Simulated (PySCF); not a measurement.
# YbP (quartet): the SCF solver's settings, part 2 of 3

PySCF 2.14.0; each run moves one setting of the base script, with the edits that it forces. The steps go on from the part before.

## Step 5: DIIS space 4

Run 3 changes DIIS space: default → 4.

The input, input.py:

```python
from pyscf import gto, scf

mol = gto.M(
    atom='Yb 0 0 0; P 0 0 2.304',
    basis='x2c-svpall',
    charge=0,
    spin=3,
    verbose=3,
)
mf = scf.UHF(mol)
mf = mf.sfx2c1e()
mf.diis_space = 4
mf.kernel()
mf.analyze()
print('orbital energies (hartree):', [e[max(0, n-3):n+3].round(4) for e, n in zip(mf.mo_energy, mol.nelec)])
```

Run with:

```bash
python input.py
```

Log:

```text
converged SCF energy = -14396.6653754124  <S^2> = 3.7614494  2S+1 = 4.0057206
**** MO energy ****
                             alpha | beta                alpha | beta
MO #1   energy= -2265.60098597387  | -2265.6004878451   occ= 1 | 1
MO #2   energy= -388.603092340158  | -388.602545963903  occ= 1 | 1
MO #3   energy= -343.08160249411   | -343.081043226174  occ= 1 | 1
MO #4   energy= -343.081146509526  | -343.080887314286  occ= 1 | 1
MO #5   energy= -343.081146509522  | -343.080887314282  occ= 1 | 1
MO #6   energy= -89.6173213756254  | -89.6165933090913  occ= 1 | 1
MO #7   energy= -80.0703495075434  | -80.0589583395743  occ= 1 | 1
MO #8   energy= -75.5872178198961  | -75.5860970183284  occ= 1 | 1
MO #9   energy= -75.5857999349858  | -75.5856767003855  occ= 1 | 1
MO #10  energy= -75.5857999349702  | -75.5856767003699  occ= 1 | 1
MO #11  energy= -58.0535989954249  | -58.0527510957239  occ= 1 | 1
MO #12  energy= -58.0532231882063  | -58.0527017358799  occ= 1 | 1
MO #13  energy= -58.0532231882047  | -58.052701735876   occ= 1 | 1
MO #14  energy= -58.0525871717832  | -58.0526882486209  occ= 1 | 1
MO #15  energy= -58.0525871717803  | -58.0526882486199  occ= 1 | 1
MO #16  energy= -18.6321182966014  | -18.6304295713845  occ= 1 | 1
MO #17  energy= -13.92292151301    | -13.9212673809818  occ= 1 | 1
MO #18  energy= -13.9218821785313  | -13.9212673809798  occ= 1 | 1
MO #19  energy= -13.9218821785302  | -13.9207570904089  occ= 1 | 1
MO #20  energy= -7.53312036850047  | -7.53267678791598  occ= 1 | 1
MO #21  energy= -7.53283582373959  | -7.53267678791238  occ= 1 | 1
MO #22  energy= -7.53283582373784  | -7.53141508239892  occ= 1 | 1
MO #23  energy= -7.53278098625826  | -7.53141508223676  occ= 1 | 1
MO #24  energy= -7.53278098609739  | -7.5309611340238   occ= 1 | 1
MO #25  energy= -7.47089161677657  | -7.45812420024614  occ= 1 | 1
MO #26  energy= -5.33795719384251  | -5.31768846714748  occ= 1 | 1
MO #27  energy= -5.33795719383201  | -5.30811759634582  occ= 1 | 1
MO #28  energy= -5.32603559457005  | -5.30811759633764  occ= 1 | 1
MO #29  energy= -2.4238835319242   | -2.41589461728889  occ= 1 | 1
MO #30  energy= -1.26414645880426  | -1.24703077204935  occ= 1 | 1
MO #31  energy= -1.24248303292327  | -1.23522973363492  occ= 1 | 1
MO #32  energy= -1.24248303289507  | -1.23522973360427  occ= 1 | 1
MO #33  energy= -0.759759739146972 | -0.589156018045536 occ= 1 | 1
MO #34  energy= -0.480344904370427 | -0.479857700396568 occ= 1 | 1
MO #35  energy= -0.480344904361613 | -0.479857700394165 occ= 1 | 1
MO #36  energy= -0.479664032067706 | -0.47867582093714  occ= 1 | 1
MO #37  energy= -0.479664032065292 | -0.47867582092812  occ= 1 | 1
MO #38  energy= -0.479332774710278 | -0.474646961264714 occ= 1 | 1
MO #39  energy= -0.479332774700386 | -0.474646961254247 occ= 1 | 1
MO #40  energy= -0.477477845536433 | -0.472967587085415 occ= 1 | 1
MO #41  energy= -0.351974681365617 | -0.265868400519395 occ= 1 | 1
MO #42  energy= -0.351974681354466 | 0.0181401252161194 occ= 1 | 0
MO #43  energy= -0.311518727056731 | 0.0413183155245833 occ= 1 | 0
MO #44  energy= -0.188993434103672 | 0.0413183155409947 occ= 1 | 0
MO #45  energy= 0.0740038354136711 | 0.106641935762027  occ= 0 | 0
MO #46  energy= 0.0746520460468956 | 0.113009676925102  occ= 0 | 0
MO #47  energy= 0.0746520460762145 | 0.113009676948968  occ= 0 | 0
MO #48  energy= 0.0862537245298452 | 0.122269927630459  occ= 0 | 0
MO #49  energy= 0.0862537245520971 | 0.122269927645783  occ= 0 | 0
MO #50  energy= 0.162357754104761  | 0.199283904535738  occ= 0 | 0
MO #51  energy= 0.162357754144519  | 0.224429612089393  occ= 0 | 0
MO #52  energy= 0.163290446068558  | 0.224429612117894  occ= 0 | 0
MO #53  energy= 0.237646608196847  | 0.262723359447359  occ= 0 | 0
MO #54  energy= 0.278527944164425  | 0.304506892883382  occ= 0 | 0
MO #55  energy= 0.278527944213467  | 0.304506892917381  occ= 0 | 0
MO #56  energy= 0.301760903683823  | 0.312817257000811  occ= 0 | 0
MO #57  energy= 0.301760903729323  | 0.312817257044913  occ= 0 | 0
MO #58  energy= 0.400380931353645  | 0.432289455829846  occ= 0 | 0
MO #59  energy= 0.586462256726925  | 0.624470101115648  occ= 0 | 0
MO #60  energy= 0.765504324983406  | 0.808992050994638  occ= 0 | 0
MO #61  energy= 0.765504324992911  | 0.852082910862719  occ= 0 | 0
MO #62  energy= 0.768123636971078  | 0.852082910890971  occ= 0 | 0
MO #63  energy= 0.768123636994026  | 0.898685770063018  occ= 0 | 0
MO #64  energy= 0.775864084993403  | 0.898685770070319  occ= 0 | 0
MO #65  energy= 0.906455438467564  | 0.967529612816284  occ= 0 | 0
MO #66  energy= 0.906455438552459  | 0.96752961290126   occ= 0 | 0
MO #67  energy= 1.09262776894486   | 1.12406133846241   occ= 0 | 0
MO #68  energy= 1.49823934613702   | 1.50717209203263   occ= 0 | 0
MO #69  energy= 1.49823934614344   | 1.50717209203901   occ= 0 | 0
MO #70  energy= 1.50832011124314   | 1.51833793838913   occ= 0 | 0
MO #71  energy= 1.50832011128025   | 1.51833793842589   occ= 0 | 0
MO #72  energy= 1.58100051698695   | 1.59154777680647   occ= 0 | 0
MO #73  energy= 1.58100051700195   | 1.59154777683046   occ= 0 | 0
MO #74  energy= 1.59949787947794   | 1.60866637810084   occ= 0 | 0
MO #75  energy= 1.5994978795221    | 1.61115542679867   occ= 0 | 0
MO #76  energy= 1.60088987773699   | 1.6111554268438    occ= 0 | 0
MO #77  energy= 1.74015301327645   | 1.74548141249175   occ= 0 | 0
MO #78  energy= 1.74015301328605   | 1.74548141250283   occ= 0 | 0
MO #79  energy= 1.7595121340342    | 1.77833615801533   occ= 0 | 0
MO #80  energy= 1.79399661345626   | 1.8065711163332    occ= 0 | 0
MO #81  energy= 1.7939966135466    | 1.80657111642779   occ= 0 | 0
MO #82  energy= 2.11954618379288   | 2.12834840802221   occ= 0 | 0
MO #83  energy= 2.20942665912133   | 2.21636215866604   occ= 0 | 0
MO #84  energy= 2.2094266591352    | 2.2163621586799    occ= 0 | 0
MO #85  energy= 2.21410695044742   | 2.22122219222947   occ= 0 | 0
MO #86  energy= 2.21410695047251   | 2.22122219225458   occ= 0 | 0
MO #87  energy= 2.2226004526447    | 2.23090739708212   occ= 0 | 0
MO #88  energy= 2.22260045266658   | 2.23090739710401   occ= 0 | 0
MO #89  energy= 2.30457753847216   | 2.31283695082558   occ= 0 | 0
MO #90  energy= 2.30457753849152   | 2.31283695085045   occ= 0 | 0
MO #91  energy= 2.44824556472135   | 2.45393381681274   occ= 0 | 0
MO #92  energy= 4.98211001924367   | 4.98335447421989   occ= 0 | 0
MO #93  energy= 4.98211001924856   | 4.98335447422483   occ= 0 | 0
MO #94  energy= 4.98600415833902   | 4.98912915658172   occ= 0 | 0
MO #95  energy= 4.98600415836101   | 4.9891291566034    occ= 0 | 0
MO #96  energy= 5.03867545173046   | 5.04350786455151   occ= 0 | 0
MO #97  energy= 5.03867545175202   | 5.04350786457359   occ= 0 | 0
MO #98  energy= 5.15261548796311   | 5.15690857943023   occ= 0 | 0
MO #99  energy= 57.3257561499965   | 57.3262107100963   occ= 0 | 0
MO #100 energy= 57.3264877896312   | 57.3267988820964   occ= 0 | 0
MO #101 energy= 57.3264877897717   | 57.3267988822371   occ= 0 | 0
MO #102 energy= 57.3269530227384   | 57.3271646896937   occ= 0 | 0
MO #103 energy= 57.3269530227566   | 57.3271646897133   occ= 0 | 0

To work with the spin densities directly, `use mulliken_meta_spin()` only printing them here.

 ** Mulliken spin pop alpha/beta on meta-lowdin orthogonal AOs **
 ** Mulliken Spin Density (per atom)  **
spin density of  0 Yb =      0.93045
spin density of  1 P =      2.06955
 ** Mulliken pop alpha/beta on meta-lowdin orthogonal AOs **
 ** Mulliken atomic charges   ( Nelec_alpha | Nelec_beta ) **
charge of  0Yb =      0.74615  (    35.09215     34.16170 )
charge of  1P =     -0.74615  (     8.90785      6.83830 )
Dipole moment(X, Y, Z, Debye): -0.00000,  0.00000, -3.90458
orbital energies (hartree): [array([-0.352 , -0.3115, -0.189 ,  0.074 ,  0.0747,  0.0747]), array([-0.4746, -0.473 , -0.2659,  0.0181,  0.0413,  0.0413])]
```

It took 15 s on 1 thread, shared host.

Outcome: E(SCF) = -14396.665375 Eh (no change), ⟨S²⟩ = 3.761, μ = 3.90 D.

## Step 6: Convergence threshold 0.001 hartree

Run 4 changes convergence threshold: default → 0.001 hartree.

The input, input.py:

```python
from pyscf import gto, scf

mol = gto.M(
    atom='Yb 0 0 0; P 0 0 2.304',
    basis='x2c-svpall',
    charge=0,
    spin=3,
    verbose=3,
)
mf = scf.UHF(mol)
mf = mf.sfx2c1e()
mf.conv_tol = 0.001
mf.kernel()
mf.analyze()
print('orbital energies (hartree):', [e[max(0, n-3):n+3].round(4) for e, n in zip(mf.mo_energy, mol.nelec)])
```

Run with:

```bash
python input.py
```

Log:

```text
converged SCF energy = -14396.6652505812  <S^2> = 3.7615595  2S+1 = 4.0057756
**** MO energy ****
                             alpha | beta                alpha | beta
MO #1   energy= -2265.60003652006  | -2265.59958197674  occ= 1 | 1
MO #2   energy= -388.602183301694  | -388.601677375803  occ= 1 | 1
MO #3   energy= -343.080726763065  | -343.080137402252  occ= 1 | 1
MO #4   energy= -343.080226655701  | -343.079979401407  occ= 1 | 1
MO #5   energy= -343.080226655697  | -343.079979401403  occ= 1 | 1
MO #6   energy= -89.6164598740877  | -89.6157792228765  occ= 1 | 1
MO #7   energy= -80.0714655832058  | -80.0595430045056  occ= 1 | 1
MO #8   energy= -75.5864273253718  | -75.5852383864335  occ= 1 | 1
MO #9   energy= -75.5849143631599  | -75.5848111684501  occ= 1 | 1
MO #10  energy= -75.5849143631444  | -75.5848111684345  occ= 1 | 1
MO #11  energy= -58.0527877887445  | -58.0518490701212  occ= 1 | 1
MO #12  energy= -58.0523811566711  | -58.0518308160335  occ= 1 | 1
MO #13  energy= -58.0523811566696  | -58.0518308160324  occ= 1 | 1
MO #14  energy= -58.0516942072069  | -58.051822177321   occ= 1 | 1
MO #15  energy= -58.0516942072039  | -58.0518221773172  occ= 1 | 1
MO #16  energy= -18.6314788977984  | -18.6298642076159  occ= 1 | 1
MO #17  energy= -13.9224660067648  | -13.9206048815255  occ= 1 | 1
MO #18  energy= -13.9212070212945  | -13.9206048815234  occ= 1 | 1
MO #19  energy= -13.9212070212937  | -13.9201924158188  occ= 1 | 1
MO #20  energy= -7.53269944169728  | -7.53204149002348  occ= 1 | 1
MO #21  energy= -7.53226341491843  | -7.53204149002008  occ= 1 | 1
MO #22  energy= -7.53226341475738  | -7.53086335923859  occ= 1 | 1
MO #23  energy= -7.53218290140558  | -7.53086335907664  occ= 1 | 1
MO #24  energy= -7.53218290140377  | -7.53034659066992  occ= 1 | 1
MO #25  energy= -7.47229390657152  | -7.4588690843157   occ= 1 | 1
MO #26  energy= -5.33925331725503  | -5.31797392883586  occ= 1 | 1
MO #27  energy= -5.33925331724469  | -5.30882946551829  occ= 1 | 1
MO #28  energy= -5.32788902875883  | -5.30882946551008  occ= 1 | 1
MO #29  energy= -2.42363088397092  | -2.41583710896683  occ= 1 | 1
MO #30  energy= -1.26464692891314  | -1.24651130412149  occ= 1 | 1
MO #31  energy= -1.24197126131178  | -1.23487311154635  occ= 1 | 1
MO #32  energy= -1.24197126128385  | -1.23487311151602  occ= 1 | 1
MO #33  energy= -0.762658755792053 | -0.587693403757442 occ= 1 | 1
MO #34  energy= -0.480077197828906 | -0.479333438712848 occ= 1 | 1
MO #35  energy= -0.480077197819125 | -0.479333438710456 occ= 1 | 1
MO #36  energy= -0.47908390433226  | -0.47819544515026  occ= 1 | 1
MO #37  energy= -0.479083904329842 | -0.47819544514114  occ= 1 | 1
MO #38  energy= -0.47889316035327  | -0.474331811097767 occ= 1 | 1
MO #39  energy= -0.478893160343465 | -0.474331811087863 occ= 1 | 1
MO #40  energy= -0.477220112104779 | -0.471875389790535 occ= 1 | 1
MO #41  energy= -0.353612535204087 | -0.262426583393975 occ= 1 | 1
MO #42  energy= -0.353612535193452 | 0.0183445152950904 occ= 1 | 0
MO #43  energy= -0.31394089849861  | 0.0407086790922875 occ= 1 | 0
MO #44  energy= -0.188719547197863 | 0.0407086791092952 occ= 1 | 0
MO #45  energy= 0.0748210663322678 | 0.105722532566764  occ= 0 | 0
MO #46  energy= 0.0754253672981413 | 0.113234994402399  occ= 0 | 0
MO #47  energy= 0.0754253673255643 | 0.113234994426243  occ= 0 | 0
MO #48  energy= 0.0869090704545726 | 0.121695308478448  occ= 0 | 0
MO #49  energy= 0.0869090704768205 | 0.121695308491473  occ= 0 | 0
MO #50  energy= 0.162412931708185  | 0.198505998866668  occ= 0 | 0
MO #51  energy= 0.162412931747969  | 0.224177816155149  occ= 0 | 0
MO #52  energy= 0.163620856909706  | 0.224177816182896  occ= 0 | 0
MO #53  energy= 0.237730936336535  | 0.262909501904176  occ= 0 | 0
MO #54  energy= 0.278814571188567  | 0.304223036810481  occ= 0 | 0
MO #55  energy= 0.278814571237409  | 0.304223036843798  occ= 0 | 0
MO #56  energy= 0.302391732250966  | 0.313361377341863  occ= 0 | 0
MO #57  energy= 0.302391732296418  | 0.31336137738598   occ= 0 | 0
MO #58  energy= 0.399711960049885  | 0.432111933297897  occ= 0 | 0
MO #59  energy= 0.585305185098377  | 0.624180440570242  occ= 0 | 0
MO #60  energy= 0.764005785550514  | 0.810442995231666  occ= 0 | 0
MO #61  energy= 0.764005785560018  | 0.852682716971761  occ= 0 | 0
MO #62  energy= 0.765744069480989  | 0.852682716999627  occ= 0 | 0
MO #63  energy= 0.765744069504123  | 0.898281006038564  occ= 0 | 0
MO #64  energy= 0.773069289703253  | 0.898281006045822  occ= 0 | 0
MO #65  energy= 0.905152375844542  | 0.967016630818251  occ= 0 | 0
MO #66  energy= 0.905152375929224  | 0.967016630903594  occ= 0 | 0
MO #67  energy= 1.09122951021593   | 1.12396133817867   occ= 0 | 0
MO #68  energy= 1.49896175306117   | 1.50788079544161   occ= 0 | 0
MO #69  energy= 1.49896175306758   | 1.50788079544799   occ= 0 | 0
MO #70  energy= 1.50884740468593   | 1.5183833901647    occ= 0 | 0
MO #71  energy= 1.50884740472299   | 1.51838339020147   occ= 0 | 0
MO #72  energy= 1.58156683102918   | 1.59200736713563   occ= 0 | 0
MO #73  energy= 1.5815668310446    | 1.59200736715847   occ= 0 | 0
MO #74  energy= 1.59962905793568   | 1.60884541544088   occ= 0 | 0
MO #75  energy= 1.59962905797858   | 1.61062447113981   occ= 0 | 0
MO #76  energy= 1.60115720943562   | 1.61062447118415   occ= 0 | 0
MO #77  energy= 1.74084300864309   | 1.74581727480606   occ= 0 | 0
MO #78  energy= 1.7408430086529    | 1.7458172748172    occ= 0 | 0
MO #79  energy= 1.75887275465084   | 1.77845796481432   occ= 0 | 0
MO #80  energy= 1.79412726853276   | 1.80660922199044   occ= 0 | 0
MO #81  energy= 1.79412726862299   | 1.80660922208477   occ= 0 | 0
MO #82  energy= 2.1191972371383    | 2.12824642212125   occ= 0 | 0
MO #83  energy= 2.21026197173646   | 2.21720138575107   occ= 0 | 0
MO #84  energy= 2.21026197175033   | 2.21720138576493   occ= 0 | 0
MO #85  energy= 2.21471375896248   | 2.22151251289487   occ= 0 | 0
MO #86  energy= 2.21471375898756   | 2.22151251291997   occ= 0 | 0
MO #87  energy= 2.22283992970125   | 2.23089256731275   occ= 0 | 0
MO #88  energy= 2.2228399297231    | 2.23089256733462   occ= 0 | 0
MO #89  energy= 2.30437824708267   | 2.31270644687325   occ= 0 | 0
MO #90  energy= 2.30437824710149   | 2.31270644689722   occ= 0 | 0
MO #91  energy= 2.44753670968255   | 2.45381274983129   occ= 0 | 0
MO #92  energy= 4.98271218542479   | 4.98384063712052   occ= 0 | 0
MO #93  energy= 4.98271218542973   | 4.98384063712542   occ= 0 | 0
MO #94  energy= 4.98636002655393   | 4.98940297011315   occ= 0 | 0
MO #95  energy= 4.98636002657613   | 4.98940297013487   occ= 0 | 0
MO #96  energy= 5.03874744882049   | 5.04367223527378   occ= 0 | 0
MO #97  energy= 5.03874744884172   | 5.04367223529548   occ= 0 | 0
MO #98  energy= 5.1525408774218    | 5.15721654367395   occ= 0 | 0
MO #99  energy= 57.3264898160369   | 57.326985101903    occ= 0 | 0
MO #100 energy= 57.3272708057377   | 57.3275845520328   occ= 0 | 0
MO #101 energy= 57.3272708058748   | 57.3275845521702   occ= 0 | 0
MO #102 energy= 57.3277972987925   | 57.3280269380247   occ= 0 | 0
MO #103 energy= 57.3277972988005   | 57.3280269380339   occ= 0 | 0

To work with the spin densities directly, `use mulliken_meta_spin()` only printing them here.

 ** Mulliken spin pop alpha/beta on meta-lowdin orthogonal AOs **
 ** Mulliken Spin Density (per atom)  **
spin density of  0 Yb =      0.91185
spin density of  1 P =      2.08815
 ** Mulliken pop alpha/beta on meta-lowdin orthogonal AOs **
 ** Mulliken atomic charges   ( Nelec_alpha | Nelec_beta ) **
charge of  0Yb =      0.73206  (    35.08989     34.17805 )
charge of  1P =     -0.73206  (     8.91011      6.82195 )
Dipole moment(X, Y, Z, Debye): -0.00000,  0.00000, -3.86617
orbital energies (hartree): [array([-0.3536, -0.3139, -0.1887,  0.0748,  0.0754,  0.0754]), array([-0.4743, -0.4719, -0.2624,  0.0183,  0.0407,  0.0407])]
```

It took 13 s on 1 thread, shared host.

The convergence threshold (0.001 hartree) was meant as a poor choice; here it moves the energy by under 1 mEh. This run: E(SCF) = -14396.665251 Eh, ⟨S²⟩ = 3.762, μ = 3.87 D.

(Continued in part 3 of 3.)
